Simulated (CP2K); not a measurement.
# CH7BSi2 (SMILES CB1[SiH2][SiH2]1): PBE/TZV2P-MOLOPT-PBE-GTH (core potential)

What is the energy change on altering one bond length of CH7BSi2 at PBE/TZV2P-MOLOPT-PBE-GTH (core potential)? 

The results are computed with CP2K 2026.2.

### 1 The structure to begin with

CH7BSi2 has 11 atoms, charge 0, and is taken as a singlet. As SMILES, `CB1[SiH2][SiH2]1`. Geometry: relaxed at PBE0-D4/def2-TZVP.

Bond lengths: C1–B2 1.566 Å, B2–Si3 1.907 Å, B2–Si4 1.907 Å, C1–H5 1.092 Å, C1–H6 1.099 Å, C1–H7 1.092 Å, Si3–H8 1.482 Å, Si3–H9 1.489 Å, Si4–H10 1.489 Å, Si4–H11 1.482 Å. Some angles: C1–B2–Si3 130.2°, C1–B2–Si4 130.2°, Si3–B2–Si4 83.2°, B2–C1–H5 114.1°, B2–C1–H6 106.3°, B2–C1–H7 114.1°, B2–Si3–H8 124.3°, B2–Si3–H9 125.0°, B2–Si4–H10 124.9°, B2–Si4–H11 124.3°. A long bond or contact: Si3–Si4 2.531 Å.

### 2 A single-point energy at PBE/TZV2P-MOLOPT-PBE-GTH (core potential)

File molecule.inp:

```
&GLOBAL
    PROJECT_NAME molecule
    RUN_TYPE ENERGY
    PRINT_LEVEL MEDIUM
&END GLOBAL

&FORCE_EVAL
    METHOD QUICKSTEP
    &DFT
        BASIS_SET_FILE_NAME BASIS_MOLOPT_UZH
        POTENTIAL_FILE_NAME POTENTIAL_UZH
        CHARGE 0
        MULTIPLICITY 1
        &QS
            METHOD GPW
            EPS_DEFAULT 1.0E-10
        &END QS
        &MGRID
            CUTOFF 400
            REL_CUTOFF 50
            NGRIDS 4
        &END MGRID
        &POISSON
            PERIODIC NONE
            POISSON_SOLVER MULTIPOLE
        &END POISSON
        ! SCF settings
        &SCF
            SCF_GUESS ATOMIC
            EPS_SCF 1.0E-06
            MAX_SCF 40
            &OT ON
                MINIMIZER DIIS
                PRECONDITIONER FULL_SINGLE_INVERSE
            &END OT
            &OUTER_SCF
                EPS_SCF 1.0E-06
                MAX_SCF 8
            &END OUTER_SCF
        &END SCF
        &XC
            &XC_FUNCTIONAL PBE
            &END XC_FUNCTIONAL
        &END XC
        &PRINT
            &MOMENTS
                PERIODIC F
                REFERENCE COM
                MAX_MOMENT 1
            &END MOMENTS
            &MO_CUBES
                NLUMO 3
                NHOMO -1
                WRITE_CUBE F
            &END MO_CUBES
            &HIRSHFELD OFF
            &END HIRSHFELD
        &END PRINT
    &END DFT
    ! atoms, cell and kinds
    &SUBSYS
        ! box in angstrom
        &CELL
            ABC [angstrom] 9.5 11.8 11.8
            PERIODIC NONE
        &END CELL
        &COORD
            SCALED T
            C    0.47392105   0.66484322   0.50600424
            B    0.45426842   0.53344492   0.49616525
            Si   0.50367895   0.41551271   0.59921610
            Si   0.52383684   0.42955508   0.38580932
            H    0.51913158   0.69266525   0.58645339
            H    0.36787895   0.70175847   0.50190254
            H    0.53338421   0.70251271   0.43630085
            H    0.45125789   0.29748729   0.59138559
            H    0.59400526   0.43019068   0.70129237
            H    0.63212105   0.45668220   0.29870763
            H    0.47210000   0.31190254   0.37179237
        &END COORD
        &KIND C
            BASIS_SET TZV2P-MOLOPT-PBE-GTH-q4
            POTENTIAL GTH-PBE-q4
        &END KIND
        &KIND B
            BASIS_SET TZV2P-MOLOPT-PBE-GTH-q3
            POTENTIAL GTH-PBE-q3
        &END KIND
        &KIND Si
            BASIS_SET TZV2P-MOLOPT-PBE-GTH-q4
            POTENTIAL GTH-PBE-q4
        &END KIND
        &KIND H
            BASIS_SET TZV2P-MOLOPT-PBE-GTH-q1
            POTENTIAL GTH-PBE-q1
        &END KIND
    &END SUBSYS
&END FORCE_EVAL
```

Started as:

```sh
OMP_NUM_THREADS=1 cp2k.psmp -i molecule.inp -o molecule.out
```

Log:

```text
CP2K| version string:                                       CP2K version 2026.2
[...]
 GLOBAL| Method name                                                        CP2K
[...]
 GLOBAL| Run type                                                         ENERGY
[...]
 DFT| Spin restricted Kohn-Sham (RKS) calculation                            RKS
 DFT| Multiplicity                                                             1
[...]
 DFT| Charge                                                                   0
[...]
 FUNCTIONAL| PBE:
 QS| Method:                                                                 GPW
[...]
 QS| Density cutoff [a.u.]:                                                200.0
[...]
 QS| Relative density cutoff [a.u.]:                                        25.0
[...]
                             - Atoms:                                         11
[...]
                             - Spherical basis functions:                    214
[...]
 Number of electrons:                                                         22
[...]
     1 OT DIIS     0.80E-01    2.4     0.10080862       -18.1753384897 -1.82E+01
[...]
    35 OT DIIS     0.80E-01    2.4     0.00000098       -20.4172131368 -1.10E-09
  *** SCF run converged in    35 steps ***
[...]
  Overlap energy of the core charge distribution:               0.00000107725052
  Self energy of the core charge distribution:                -49.74703611073763
  Core Hamiltonian energy:                                     13.90429261224544
  Hartree energy:                                              23.02682996987726
  Exchange-correlation energy:                                 -7.60130068538693
  Total energy:                                               -20.41721313675134
[...]
                     Mulliken Population Analysis
 #  Atom  Element  Kind  Atomic population                           Net charge
       1     C        1          4.010370                             -0.010370
       2     B        2          3.316552                             -0.316552
       3     Si       3          3.641664                              0.358336
       4     Si       3          3.641652                              0.358348
       5     H        4          1.027929                             -0.027929
       6     H        4          1.019473                             -0.019473
       7     H        4          1.027989                             -0.027989
       8     H        4          1.077085                             -0.077085
       9     H        4          1.080112                             -0.080112
      10     H        4          1.080017                             -0.080017
      11     H        4          1.077157                             -0.077157
 # Total charge                             22.000000                 -0.000000
[...]
  Dipole moment [Debye]
    X=  0.1144009E+00 Y=  0.2797754E+00 Z=  0.2768360E-01  Total=      0.3035263
[...]
 HOMO - LUMO gap [eV] :    3.280460
 ENERGY| Total FORCE_EVAL ( QS ) energy [hartree]            -20.417213136751343
[...]
```

It took 86 s on 1 thread of AMD EPYC 7B13 (Zen 3), shared host; peak memory 1 GiB.

### 3 The distorted shape, same level

File gas.inp:

```
&FORCE_EVAL
    METHOD Quickstep
    &DFT
        BASIS_SET_FILE_NAME BASIS_MOLOPT_UZH
        POTENTIAL_FILE_NAME POTENTIAL_UZH
        ! Quickstep
        &QS
            METHOD GPW
            EPS_DEFAULT 1.0E-10
        &END QS
        ! plane-wave cutoff in Ry
        &MGRID
            CUTOFF 400
            REL_CUTOFF 50
            NGRIDS 4
        &END MGRID
        ! isolated system
        &POISSON
            PERIODIC NONE
            POISSON_SOLVER MULTIPOLE
        &END POISSON
        ! SCF settings
        &SCF
            SCF_GUESS ATOMIC
            EPS_SCF 1.0E-06
            MAX_SCF 50
            &OT
                MINIMIZER CG
                PRECONDITIONER FULL_SINGLE_INVERSE
            &END OT
            &OUTER_SCF
                EPS_SCF 1.0E-06
                MAX_SCF 8
            &END OUTER_SCF
        &END SCF
        &XC
            &XC_FUNCTIONAL PBE
            &END XC_FUNCTIONAL
        &END XC
        ! extra output
        &PRINT
            &MOMENTS
                PERIODIC F
                REFERENCE COM
                MAX_MOMENT 1
            &END MOMENTS
            &MO_CUBES
                NLUMO 5
                NHOMO -1
                WRITE_CUBE F
            &END MO_CUBES
            &HIRSHFELD OFF
            &END HIRSHFELD
        &END PRINT
    &END DFT
    ! structure
    &SUBSYS
        ! vacuum box
        &CELL
            ABC 9.8 11.8 12.7
            PERIODIC NONE
        &END CELL
        &COORD
            C      4.490066     7.845150     5.939058
            B      4.303366     6.294650     5.822958
            Si     4.772766     4.903050     7.038958
            Si     4.964266     5.068750     4.520758
            H      4.919566     8.173450     6.888358
            H      3.482666     8.280750     5.890658
            H      5.054966     8.289650     5.116558
            H      4.274766     3.510350     6.946558
            H      6.317334     5.214808     9.207042
            H      5.992966     5.388850     3.492958
            H      4.472766     3.680450     4.355358
        &END COORD
        &KIND C
            BASIS_SET TZV2P-MOLOPT-PBE-GTH-q4
            POTENTIAL GTH-PBE-q4
        &END KIND
        &KIND B
            BASIS_SET TZV2P-MOLOPT-PBE-GTH-q3
            POTENTIAL GTH-PBE-q3
        &END KIND
        &KIND Si
            BASIS_SET TZV2P-MOLOPT-PBE-GTH-q4
            POTENTIAL GTH-PBE-q4
        &END KIND
        &KIND H
            BASIS_SET TZV2P-MOLOPT-PBE-GTH-q1
            POTENTIAL GTH-PBE-q1
        &END KIND
    &END SUBSYS
&END FORCE_EVAL

&GLOBAL
    PROJECT_NAME gas
    RUN_TYPE ENERGY
    PRINT_LEVEL MEDIUM
&END GLOBAL
```

Started as:

```sh
OMP_NUM_THREADS=1 cp2k.psmp -i gas.inp -o gas.out
```

Log:

```text
CP2K| version string:                                       CP2K version 2026.2
[...]
 GLOBAL| Method name                                                        CP2K
[...]
 GLOBAL| Run type                                                         ENERGY
[...]
 DFT| Spin restricted Kohn-Sham (RKS) calculation                            RKS
 DFT| Multiplicity                                                             1
[...]
 DFT| Charge                                                                   0
[...]
 FUNCTIONAL| PBE:
 QS| Method:                                                                 GPW
[...]
 QS| Density cutoff [a.u.]:                                                200.0
[...]
 QS| Relative density cutoff [a.u.]:                                        25.0
[...]
                             - Atoms:                                         11
[...]
                             - Spherical basis functions:                    214
[...]
 Number of electrons:                                                         22
[...]
     1 OT CG       0.80E-01    3.0     0.10031929       -18.0740130568 -1.81E+01
[...]
    48 OT CG       0.23E+00    3.2     0.00000096       -20.3138309044 -4.00E-10
  *** SCF run converged in    48 steps ***
[...]
  Overlap energy of the core charge distribution:               0.00000106883771
  Self energy of the core charge distribution:                -49.74703611073763
  Core Hamiltonian energy:                                     13.66924122948885
  Hartree energy:                                              23.22909968116576
  Exchange-correlation energy:                                 -7.46513677315970
  Total energy:                                               -20.31383090440502
[...]
                     Mulliken Population Analysis
 #  Atom  Element  Kind  Atomic population                           Net charge
       1     C        1          4.003991                             -0.003991
       2     B        2          3.313793                             -0.313793
       3     Si       3          3.669686                              0.330314
       4     Si       3          3.624590                              0.375410
       5     H        4          1.011464                             -0.011464
       6     H        4          1.018159                             -0.018159
       7     H        4          1.027427                             -0.027427
       8     H        4          1.065086                             -0.065086
       9     H        4          1.119448                             -0.119448
      10     H        4          1.071769                             -0.071769
      11     H        4          1.074588                             -0.074588
 # Total charge                             22.000000                  0.000000
[...]
  Dipole moment [Debye]
    X= -0.8449392E+00 Y=  0.3498838E+00 Z= -0.2032980E+01  Total=      2.2292036
[...]
 HOMO - LUMO gap [eV] :    2.108824
 ENERGY| Total FORCE_EVAL ( QS ) energy [hartree]            -20.313830904405023
[...]
```

It took 3.5 min on 1 thread of AMD EPYC 7B13 (Zen 3), shared host; peak memory 1.1 GiB.

### 4 What came out

Level: PBE/TZV2P-MOLOPT-PBE-GTH (core potential).

```
                                                          quantity         value
                                         first shape: total energy  -20.41721 Eh
                                        first shape: dipole moment        0.30 D
                                          first shape: HOMO energy      -5.62 eV
                                          first shape: LUMO energy      -2.34 eV
                                        first shape: HOMO–LUMO gap       3.28 eV
                                     distorted shape: total energy  -20.31383 Eh
                                    distorted shape: dipole moment        2.23 D
                                      distorted shape: HOMO energy      -5.85 eV
                                      distorted shape: LUMO energy      -3.74 eV
                                    distorted shape: HOMO–LUMO gap       2.11 eV
energy change with the Si3–H9 bond stretched from 1.489 to 2.680 Å      2.813 eV
```

In words: One bond (distorted shape) is far stretched, which a spin-restricted single reference describes badly; a broken-symmetry solution may lie lower. With the Si3–H9 bond stretched from 1.489 to 2.680 Å the energy rises by 2.81 eV (65 kcal/mol). The first shape isn't relaxed at this level, so the change isn't measured from a minimum. A restricted reference can't describe the breaking bond well at this length.
